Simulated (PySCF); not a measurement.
# C₄H₅BCl₂: core binding energies at several levels of theory, part 3 of 4

PySCF 2.14.0. Atoms count from 0. The steps go on from the part before.

### Step 6. Core-electron binding energies: HF, X2C

Job settings and geometry (Å):

```
{"job": {"kind": "xps", "xc": "HF"}, "charge": 0, "multiplicity": 1}
C     -2.055059     0.237508     0.168319
C     -0.990084    -0.832129     0.400968
C      0.371059    -0.358524     0.221417
C      1.508855     0.056806     0.067699
B      2.914722     0.559712    -0.118409
Cl     3.228394     2.265046    -0.372737
Cl     4.270749    -0.551631    -0.085562
H     -1.925152     1.080081     0.862686
H     -1.998068     0.633586    -0.855841
H     -3.059828    -0.182798     0.319654
H     -1.148688    -1.690869    -0.274563
H     -1.073523    -1.243484     1.422471
```

With the program's defaults for keys left out, this is: delta-SCF UKS HF, pcX-2 on the ionised atom, pcseg-1 elsewhere, spin-free X2C.

The program printed:

```text
ground state, core basis on atom 0 (C), 162 functions
  cycle   1  E = -1100.49402683  |g| = 5.35e-01
  cycle   2  E = -1100.58496441  |g| = 2.28e-01
  cycle   3  E = -1100.59998338  |g| = 5.55e-02
  cycle   4  E = -1100.60141562  |g| = 7.71e-03
  cycle   5  E = -1100.60145468  |g| = 4.42e-03
  cycle   6  E = -1100.60146492  |g| = 2.08e-03
  cycle   7  E = -1100.60146911  |g| = 1.00e-03
  cycle   8  E = -1100.60147077  |g| = 4.68e-04
  E(ground) = -1100.60147077 Eh
hole in C 1s of atom 0
  cycle   1  E = -1089.35313800  |g| = 1.49e+00
  cycle   2  E = -1089.71687232  |g| = 7.46e-01
  cycle   3  E = -1089.89911339  |g| = 1.03e-01
  cycle   4  E = -1089.90363044  |g| = 3.03e-02
  cycle   5  E = -1089.90423737  |g| = 1.78e-02
  cycle   6  E = -1089.90470290  |g| = 9.79e-03
  cycle   7  E = -1089.90494432  |g| = 3.67e-03
  cycle   8  E = -1089.90497524  |g| = 1.53e-03
  cycle   9  E = -1089.90498187  |g| = 1.08e-03
  cycle  10  E = -1089.90498609  |g| = 9.83e-04
  cycle  11  E = -1089.90499263  |g| = 8.82e-04
  cycle  12  E = -1089.90500512  |g| = 7.05e-04
  cycle  13  E = -1089.90501440  |g| = 5.81e-04
  cycle  14  E = -1089.90502071  |g| = 4.64e-04
  E(ion) = -1089.90502071 Eh   <S^2> = 0.7912   hole on atom = 1.000   binding energy = 291.065 eV
ground state, core basis on atom 1 (C), 162 functions
  cycle   1  E = -1100.60348830  |g| = 2.64e-02
  cycle   2  E = -1100.60356257  |g| = 5.12e-03
  cycle   3  E = -1100.60356665  |g| = 3.32e-03
  cycle   4  E = -1100.60356950  |g| = 6.68e-04
  cycle   5  E = -1100.60356965  |g| = 1.95e-04
  E(ground) = -1100.60356965 Eh
hole in C 1s of atom 1
  cycle   1  E = -1089.32291907  |g| = 1.50e+00
  cycle   2  E = -1089.66188029  |g| = 7.81e-01
  cycle   3  E = -1089.86576082  |g| = 1.53e-01
  cycle   4  E = -1089.87480386  |g| = 6.70e-02
  cycle   5  E = -1089.87712558  |g| = 1.73e-02
  cycle   6  E = -1089.87758346  |g| = 1.04e-02
  cycle   7  E = -1089.87785628  |g| = 4.79e-03
  cycle   8  E = -1089.87792907  |g| = 2.84e-03
  cycle   9  E = -1089.87795892  |g| = 2.65e-03
  cycle  10  E = -1089.87799350  |g| = 2.56e-03
  cycle  11  E = -1089.87810469  |g| = 2.30e-03
  cycle  12  E = -1089.87832215  |g| = 1.55e-03
  cycle  13  E = -1089.87840078  |g| = 8.18e-04
  cycle  14  E = -1089.87840472  |g| = 5.47e-04
  cycle  15  E = -1089.87840993  |g| = 2.36e-04
  E(ion) = -1089.87840993 Eh   <S^2> = 0.8578   hole on atom = 1.000   binding energy = 291.846 eV
ground state, core basis on atom 2 (C), 162 functions
  cycle   1  E = -1100.60695973  |g| = 3.13e-02
  cycle   2  E = -1100.60708788  |g| = 5.94e-03
  cycle   3  E = -1100.60709636  |g| = 3.11e-03
  cycle   4  E = -1100.60709862  |g| = 6.95e-04
  cycle   5  E = -1100.60709878  |g| = 3.13e-04
  E(ground) = -1100.60709878 Eh
hole in C 1s of atom 2
  cycle   1  E = -1089.33007513  |g| = 1.50e+00
  cycle   2  E = -1089.51281184  |g| = 1.05e+00
  cycle   3  E = -1089.88037983  |g| = 2.38e-01
  cycle   4  E = -1089.90470329  |g| = 6.84e-02
  cycle   5  E = -1089.90803326  |g| = 3.02e-02
  cycle   6  E = -1089.91021641  |g| = 2.83e-02
  cycle   7  E = -1089.91321664  |g| = 2.73e-02
  cycle   8  E = -1089.92065694  |g| = 2.22e-02
  cycle   9  E = -1089.92282949  |g| = 2.56e-02
  cycle  10  E = -1089.92403252  |g| = 1.35e-02
  cycle  11  E = -1089.92508972  |g| = 1.01e-03
  cycle  12  E = -1089.92509095  |g| = 8.42e-04
  cycle  13  E = -1089.92509343  |g| = 4.16e-04
  E(ion) = -1089.92509343 Eh   <S^2> = 1.3514   hole on atom = 1.000   binding energy = 290.672 eV
ground state, core basis on atom 3 (C), 162 functions
  cycle   1  E = -1100.60608767  |g| = 2.76e-02
  cycle   2  E = -1100.60615158  |g| = 1.13e-02
  cycle   3  E = -1100.60617566  |g| = 6.14e-03
  cycle   4  E = -1100.60618461  |g| = 3.61e-04
  E(ground) = -1100.60618461 Eh
hole in C 1s of atom 3
  cycle   1  E = -1089.37262819  |g| = 1.50e+00
  cycle   2  E = -1089.61493555  |g| = 9.58e-01
  cycle   3  E = -1089.92281331  |g| = 2.15e-01
  cycle   4  E = -1089.94259332  |g| = 5.81e-02
  cycle   5  E = -1089.94490844  |g| = 2.44e-02
  cycle   6  E = -1089.94655873  |g| = 2.09e-02
  cycle   7  E = -1089.94884430  |g| = 1.74e-02
  cycle   8  E = -1089.95173261  |g| = 1.12e-02
  cycle   9  E = -1089.95230129  |g| = 2.52e-03
  cycle  10  E = -1089.95230619  |g| = 1.46e-03
  cycle  11  E = -1089.95231199  |g| = 6.18e-04
  cycle  12  E = -1089.95231273  |g| = 4.08e-04
  E(ion) = -1089.95231273 Eh   <S^2> = 1.0588   hole on atom = 1.000   binding energy = 289.907 eV
ground state, core basis on atom 4 (B), 162 functions
  cycle   1  E = -1100.60056332  |g| = 3.37e-02
  cycle   2  E = -1100.60078545  |g| = 9.64e-03
  cycle   3  E = -1100.60080881  |g| = 4.27e-03
  cycle   4  E = -1100.60081413  |g| = 1.38e-03
  cycle   5  E = -1100.60081464  |g| = 3.31e-04
  E(ground) = -1100.60081464 Eh
hole in B 1s of atom 4
  cycle   1  E = -1092.86766401  |g| = 1.16e+00
  cycle   2  E = -1092.95936411  |g| = 8.43e-01
  cycle   3  E = -1093.26191595  |g| = 2.18e-01
  cycle   4  E = -1093.28589393  |g| = 5.24e-02
  cycle   5  E = -1093.28769287  |g| = 1.96e-02
  cycle   6  E = -1093.28843290  |g| = 1.25e-02
  cycle   7  E = -1093.28914531  |g| = 9.22e-03
  cycle   8  E = -1093.28962601  |g| = 7.98e-03
  cycle   9  E = -1093.29013959  |g| = 7.89e-03
  cycle  10  E = -1093.29047294  |g| = 7.82e-03
  cycle  11  E = -1093.29085606  |g| = 7.84e-03
  cycle  12  E = -1093.29106897  |g| = 7.85e-03
  cycle  13  E = -1093.29137128  |g| = 7.84e-03
  cycle  14  E = -1093.29270770  |g| = 7.45e-03
  cycle  15  E = -1093.29355376  |g| = 6.17e-03
  cycle  16  E = -1093.29399379  |g| = 1.66e-02
  cycle  17  E = -1093.29390548  |g| = 6.16e-03
  cycle  18  E = -1093.29436623  |g| = 4.08e-03
  cycle  19  E = -1093.29455221  |g| = 2.81e-03
  cycle  20  E = -1093.29463819  |g| = 1.96e-03
  cycle  21  E = -1093.29458172  |g| = 3.77e-03
  cycle  22  E = -1093.29465712  |g| = 1.93e-03
  cycle  23  E = -1093.29467151  |g| = 5.52e-04
  cycle  24  E = -1093.29467106  |g| = 4.75e-04
  E(ion) = -1093.29467106 Eh   <S^2> = 1.3214   hole on atom = 1.000   binding energy = 198.810 eV
ground state, core basis on atom 5 (Cl), 173 functions
  cycle   1  E = -1100.78619878  |g| = 1.16e-01
  cycle   2  E = -1100.78639836  |g| = 9.80e-03
  cycle   3  E = -1100.78640807  |g| = 2.58e-03
  cycle   4  E = -1100.78640945  |g| = 8.13e-04
  cycle   5  E = -1100.78640977  |g| = 4.68e-04
  E(ground) = -1100.78640977 Eh
hole in Cl 1s of atom 5
  cycle   1  E = -995.56801254  |g| = 5.42e+00
  cycle   2  E = -996.66920633  |g| = 1.14e+00
  cycle   3  E = -996.78348631  |g| = 1.08e-01
  cycle   4  E = -996.78587454  |g| = 3.16e-02
  cycle   5  E = -996.78631861  |g| = 9.30e-03
  cycle   6  E = -996.78637628  |g| = 2.76e-03
  cycle   7  E = -996.78638552  |g| = 1.02e-03
  cycle   8  E = -996.78638779  |g| = 4.73e-04
  E(ion) = -996.78638779 Eh   <S^2> = 0.7526   hole on atom = 1.000   binding energy = 2829.985 eV
hole in Cl 2p of atom 5
  cycle   1  E = -1092.74844640  |g| = 1.63e+00
  cycle   2  E = -1093.14598303  |g| = 5.67e-01
  cycle   3  E = -1093.19825598  |g| = 3.94e-02
  cycle   4  E = -1093.19914890  |g| = 2.81e-02
  cycle   5  E = -1093.19956463  |g| = 7.55e-03
  cycle   6  E = -1093.19963960  |g| = 3.11e-03
  cycle   7  E = -1093.19965459  |g| = 1.26e-03
  cycle   8  E = -1093.19965789  |g| = 5.74e-04
  cycle   9  E = -1093.19965882  |g| = 3.16e-04
  E(ion) = -1093.19965882 Eh   <S^2> = 0.7581   hole on atom = 1.001   binding energy = 206.446 eV
  2p3/2 = 205.891 eV   2p1/2 = 207.496 eV
```

Wall time 54 s (1 thread of Arm Neoverse V2, shared host); peak memory 0.62 GiB.

The holes in one table. −ε is the ground-state orbital energy:

```
       hole  stands for              environment  ΔSCF (eV; 2p as the shell's mean)  −ε (eV)   ⟨S²⟩
  C1s on C0          C0            methyl carbon                             291.07    306.1  0.791
  C1s on C1          C1      propargylic sp3 CH2                  291.85 (doubtful)    307.0  0.858
  C1s on C2          C2            alkyne carbon                  290.67 (doubtful)    306.9  1.351
  C1s on C3          C3            alkyne carbon                  289.91 (doubtful)    305.7  1.059
  B1s on B4          B4  boron bonded to C, 2 Cl                  198.81 (doubtful)    210.4  1.321
Cl1s on Cl5    Cl5, Cl6     chlorine bonded to B                            2829.98   2863.1  0.753
Cl2p on Cl5    Cl5, Cl6     chlorine bonded to B                             206.43    218.7  0.758
```

Each hole run stands for the others of its class of like atoms.

Doubtful: the ion did not converge, its hole moved, or its ⟨S²⟩ is well above 0.75.

With the spin-orbit splitting: Cl5 2p3/2 205.89, 2p1/2 207.50 eV. The table gives each 2p level as the mean over the whole 2p shell (two parts 2p3/2, one part 2p1/2), which differs a little from the single hole in the log.

### Step 7. X-ray photoelectron lines: SCAN, X2C

Same as in step 6 but for these lines:

```diff
@@ -1,2 +1,2 @@
-{"job": {"kind": "xps", "xc": "HF"}, "charge": 0, "multiplicity": 1}
+{"job": {"kind": "xps", "basis": "pcX-1"}, "charge": 0, "multiplicity": 1}
 C     -2.055059     0.237508     0.168319
```

Method: delta-SCF UKS SCAN, pcX-1 on the ionised atom, pcseg-1 elsewhere, spin-free X2C.

The program printed:

```text
ground state, core basis on atom 0 (C), 141 functions
  cycle   1  E = -1103.16446600  |g| = 4.81e-01
  cycle   2  E = -1103.13377254  |g| = 5.80e-01
  cycle   3  E = -1103.22789735  |g| = 6.77e-02
  cycle   4  E = -1103.22867114  |g| = 4.25e-02
  cycle   5  E = -1103.22896802  |g| = 2.70e-02
  cycle   6  E = -1103.22917158  |g| = 4.53e-03
  cycle   7  E = -1103.22917469  |g| = 1.50e-03
  cycle   8  E = -1103.22917717  |g| = 3.87e-04
  E(ground) = -1103.24676452 Eh
hole in C 1s of atom 0
  cycle   1  E = -1091.97256500  |g| = 1.50e+00
  cycle   2  E = -1091.20049863  |g| = 1.83e+00
  cycle   3  E = -1092.39341343  |g| = 5.15e-01
  cycle   4  E = -1092.33074977  |g| = 5.97e-01
  cycle   5  E = -1092.52662560  |g| = 8.61e-02
  cycle   6  E = -1092.53001599  |g| = 3.57e-02
  cycle   7  E = -1092.53070711  |g| = 4.98e-03
  cycle   8  E = -1092.53072554  |g| = 2.29e-03
  cycle   9  E = -1092.53073286  |g| = 1.25e-03
  cycle  10  E = -1092.53073445  |g| = 8.69e-04
  cycle  11  E = -1092.53073546  |g| = 4.27e-04
  E(ion) = -1092.54730434 Eh   <S^2> = 0.7681   hole on atom = 1.000   binding energy = 291.147 eV
ground state, core basis on atom 1 (C), 141 functions
  cycle   1  E = -1103.22979077  |g| = 4.59e-02
  cycle   2  E = -1103.22950120  |g| = 5.53e-02
  cycle   3  E = -1103.23026203  |g| = 5.20e-03
  cycle   4  E = -1103.23024578  |g| = 9.18e-03
  cycle   5  E = -1103.23026902  |g| = 7.87e-04
  cycle   6  E = -1103.23026792  |g| = 2.32e-04
  E(ground) = -1103.24779015 Eh
hole in C 1s of atom 1
  cycle   1  E = -1091.93938275  |g| = 1.51e+00
  cycle   2  E = -1089.86631648  |g| = 2.30e+00
  cycle   3  E = -1091.93002792  |g| = 9.17e-01
  cycle   4  E = -1092.29945472  |g| = 6.19e-01
  cycle   5  E = -1092.48620097  |g| = 1.55e-01
  cycle   6  E = -1092.49651133  |g| = 9.44e-02
  cycle   7  E = -1092.50165913  |g| = 1.42e-02
  cycle   8  E = -1092.50178305  |g| = 6.93e-03
  cycle   9  E = -1092.50182054  |g| = 2.89e-03
  cycle  10  E = -1092.50183428  |g| = 1.86e-03
  cycle  11  E = -1092.50184696  |g| = 1.19e-03
  cycle  12  E = -1092.50185291  |g| = 7.71e-04
  cycle  13  E = -1092.50185469  |g| = 5.67e-04
  cycle  14  E = -1092.50185686  |g| = 2.53e-04
  E(ion) = -1092.51844863 Eh   <S^2> = 0.7708   hole on atom = 1.000   binding energy = 291.960 eV
ground state, core basis on atom 2 (C), 141 functions
  cycle   1  E = -1103.23014863  |g| = 4.63e-02
  cycle   2  E = -1103.22838863  |g| = 9.34e-02
  cycle   3  E = -1103.23041020  |g| = 2.87e-02
  cycle   4  E = -1103.23062919  |g| = 3.82e-03
  cycle   5  E = -1103.23063261  |g| = 1.32e-03
  cycle   6  E = -1103.23063184  |g| = 2.47e-04
  E(ground) = -1103.24917786 Eh
hole in C 1s of atom 2
  cycle   1  E = -1091.95346055  |g| = 1.51e+00
  cycle   2  E = -1087.70951729  |g| = 2.75e+00
  cycle   3  E = -1092.15161366  |g| = 7.34e-01
  cycle   4  E = -1092.30520719  |g| = 6.89e-01
  cycle   5  E = -1092.47348594  |g| = 3.52e-01
  cycle   6  E = -1092.53794154  |g| = 5.03e-02
  cycle   7  E = -1092.53924920  |g| = 2.34e-02
  cycle   8  E = -1092.53978420  |g| = 1.18e-02
  cycle   9  E = -1092.54000152  |g| = 7.48e-03
  cycle  10  E = -1092.54017806  |g| = 4.57e-03
  cycle  11  E = -1092.54023567  |g| = 2.46e-03
  cycle  12  E = -1092.54024110  |g| = 1.80e-03
  cycle  13  E = -1092.54024531  |g| = 6.95e-04
  cycle  14  E = -1092.54024640  |g| = 2.28e-04
  E(ion) = -1092.55705674 Eh   <S^2> = 0.8647   hole on atom = 1.000   binding energy = 290.947 eV
ground state, core basis on atom 3 (C), 141 functions
  cycle   1  E = -1103.23056717  |g| = 6.41e-02
  cycle   2  E = -1103.22310881  |g| = 1.78e-01
  cycle   3  E = -1103.23146701  |g| = 1.53e-02
  cycle   4  E = -1103.23153562  |g| = 4.24e-03
  cycle   5  E = -1103.23153973  |g| = 1.10e-03
  cycle   6  E = -1103.23153865  |g| = 2.73e-04
  E(ground) = -1103.25020289 Eh
hole in C 1s of atom 3
  cycle   1  E = -1091.98857881  |g| = 1.51e+00
  cycle   2  E = -1090.59570782  |g| = 2.12e+00
  cycle   3  E = -1092.31559088  |g| = 6.93e-01
  cycle   4  E = -1092.47946498  |g| = 4.04e-01
  cycle   5  E = -1092.55502539  |g| = 1.47e-01
  cycle   6  E = -1092.56672247  |g| = 5.40e-02
  cycle   7  E = -1092.56818587  |g| = 1.31e-02
  cycle   8  E = -1092.56840942  |g| = 9.16e-03
  cycle   9  E = -1092.56857362  |g| = 5.56e-03
  cycle  10  E = -1092.56866094  |g| = 2.86e-03
  cycle  11  E = -1092.56867268  |g| = 1.11e-03
  cycle  12  E = -1092.56867365  |g| = 5.03e-04
  cycle  13  E = -1092.56867460  |g| = 1.58e-04
  E(ion) = -1092.58496540 Eh   <S^2> = 0.8243   hole on atom = 1.000   binding energy = 290.216 eV
ground state, core basis on atom 4 (B), 141 functions
  cycle   1  E = -1103.22523038  |g| = 4.28e-02
  cycle   2  E = -1103.22236963  |g| = 1.09e-01
  cycle   3  E = -1103.22556214  |g| = 1.46e-02
  cycle   4  E = -1103.22561200  |g| = 7.01e-03
  cycle   5  E = -1103.22562767  |g| = 8.50e-04
  cycle   6  E = -1103.22562771  |g| = 2.03e-04
  E(ground) = -1103.24509516 Eh
hole in B 1s of atom 4
  cycle   1  E = -1095.51753909  |g| = 1.18e+00
  cycle   2  E = -1092.63560565  |g| = 2.36e+00
  cycle   3  E = -1095.64045730  |g| = 6.80e-01
  cycle   4  E = -1095.75890124  |g| = 5.49e-01
  cycle   5  E = -1095.92980306  |g| = 1.67e-01
  cycle   6  E = -1095.94057421  |g| = 9.96e-02
  cycle   7  E = -1095.94726797  |g| = 3.53e-02
  cycle   8  E = -1095.94786887  |g| = 1.95e-02
  cycle   9  E = -1095.94809524  |g| = 7.88e-03
  cycle  10  E = -1095.94977596  |g| = 1.42e-01
  cycle  11  E = -1095.94848446  |g| = 8.08e-02
  cycle  12  E = -1095.94837054  |g| = 4.04e-02
  cycle  13  E = -1095.94816787  |g| = 5.16e-03
  cycle  14  E = -1095.94819455  |g| = 3.90e-03
  cycle  15  E = -1095.94820070  |g| = 1.69e-03
  cycle  16  E = -1095.94820205  |g| = 1.10e-03
  cycle  17  E = -1095.94820155  |g| = 1.12e-03
  cycle  18  E = -1095.94820189  |g| = 3.89e-04
  E(ion) = -1095.96350874 Eh   <S^2> = 0.8540   hole on atom = 0.996   binding energy = 198.142 eV
ground state, core basis on atom 5 (Cl), 153 functions
  cycle   1  E = -1103.41091825  |g| = 3.13e-01
  cycle   2  E = -1103.41104220  |g| = 2.70e-02
  cycle   3  E = -1103.41087431  |g| = 2.91e-02
  cycle   4  E = -1103.41100712  |g| = 2.02e-02
  cycle   5  E = -1103.41110224  |g| = 6.94e-03
  cycle   6  E = -1103.41111723  |g| = 4.60e-04
  E(ground) = -1103.41273377 Eh
hole in Cl 1s of atom 5
  cycle   1  E = -998.19769695  |g| = 5.47e+00
  cycle   2  E = -998.49890149  |g| = 2.19e+00
  cycle   3  E = -998.66903524  |g| = 1.17e+00
  cycle   4  E = -999.12402068  |g| = 7.41e-01
  cycle   5  E = -999.41104517  |g| = 2.43e-01
  cycle   6  E = -999.44167655  |g| = 6.85e-02
  cycle   7  E = -999.44423989  |g| = 3.17e-02
  cycle   8  E = -999.44484444  |g| = 8.83e-03
  cycle   9  E = -999.44489009  |g| = 3.02e-03
  cycle  10  E = -999.44489480  |g| = 1.33e-03
  cycle  11  E = -999.44489504  |g| = 2.06e-04
  E(ion) = -999.45510566 Eh   <S^2> = 0.7521   hole on atom = 1.000   binding energy = 2828.831 eV
hole in Cl 2p of atom 5
  cycle   1  E = -1095.33188802  |g| = 1.70e+00
  cycle   2  E = -1095.18973814  |g| = 1.31e+00
  cycle   3  E = -1095.48661848  |g| = 7.11e-01
  cycle   4  E = -1095.73782970  |g| = 3.30e-01
  cycle   5  E = -1095.78778055  |g| = 1.19e-01
  cycle   6  E = -1095.79565045  |g| = 2.79e-02
  cycle   7  E = -1095.79604582  |g| = 8.52e-03
  cycle   8  E = -1095.79608438  |g| = 3.34e-03
  cycle   9  E = -1095.79608978  |g| = 1.46e-03
  cycle  10  E = -1095.79609146  |g| = 3.39e-04
  E(ion) = -1095.80766941 Eh   <S^2> = 0.7514   hole on atom = 1.001   binding energy = 206.944 eV
  2p3/2 = 206.349 eV   2p1/2 = 207.991 eV
```

Wall time 40 s (1 thread of Arm Neoverse V2, shared host); peak memory 0.62 GiB.

The holes in one table. −ε is the ground-state orbital energy:

```
       hole  stands for              environment  ΔSCF (eV; 2p as the shell's mean)  −ε (eV)   ⟨S²⟩
  C1s on C0          C0            methyl carbon                             291.15    273.9  0.768
  C1s on C1          C1      propargylic sp3 CH2                             291.96    274.9  0.771
  C1s on C2          C2            alkyne carbon                  290.95 (doubtful)    274.5  0.865
  C1s on C3          C3            alkyne carbon                             290.22    273.6  0.824
  B1s on B4          B4  boron bonded to C, 2 Cl                  198.14 (doubtful)    182.8  0.854
Cl1s on Cl5    Cl5, Cl6     chlorine bonded to B                            2828.83   2764.0  0.752
Cl2p on Cl5    Cl5, Cl6     chlorine bonded to B                             206.90    193.8  0.751
```

Each hole run stands for the others of its class of like atoms.

Doubtful: the ion did not converge, its hole moved, or its ⟨S²⟩ is well above 0.75.

With the spin-orbit splitting: Cl5 2p3/2 206.35, 2p1/2 207.99 eV. The table gives each 2p level as the mean over the whole 2p shell (two parts 2p3/2, one part 2p1/2), which differs a little from the single hole in the log.

[end of part 3 of 4]
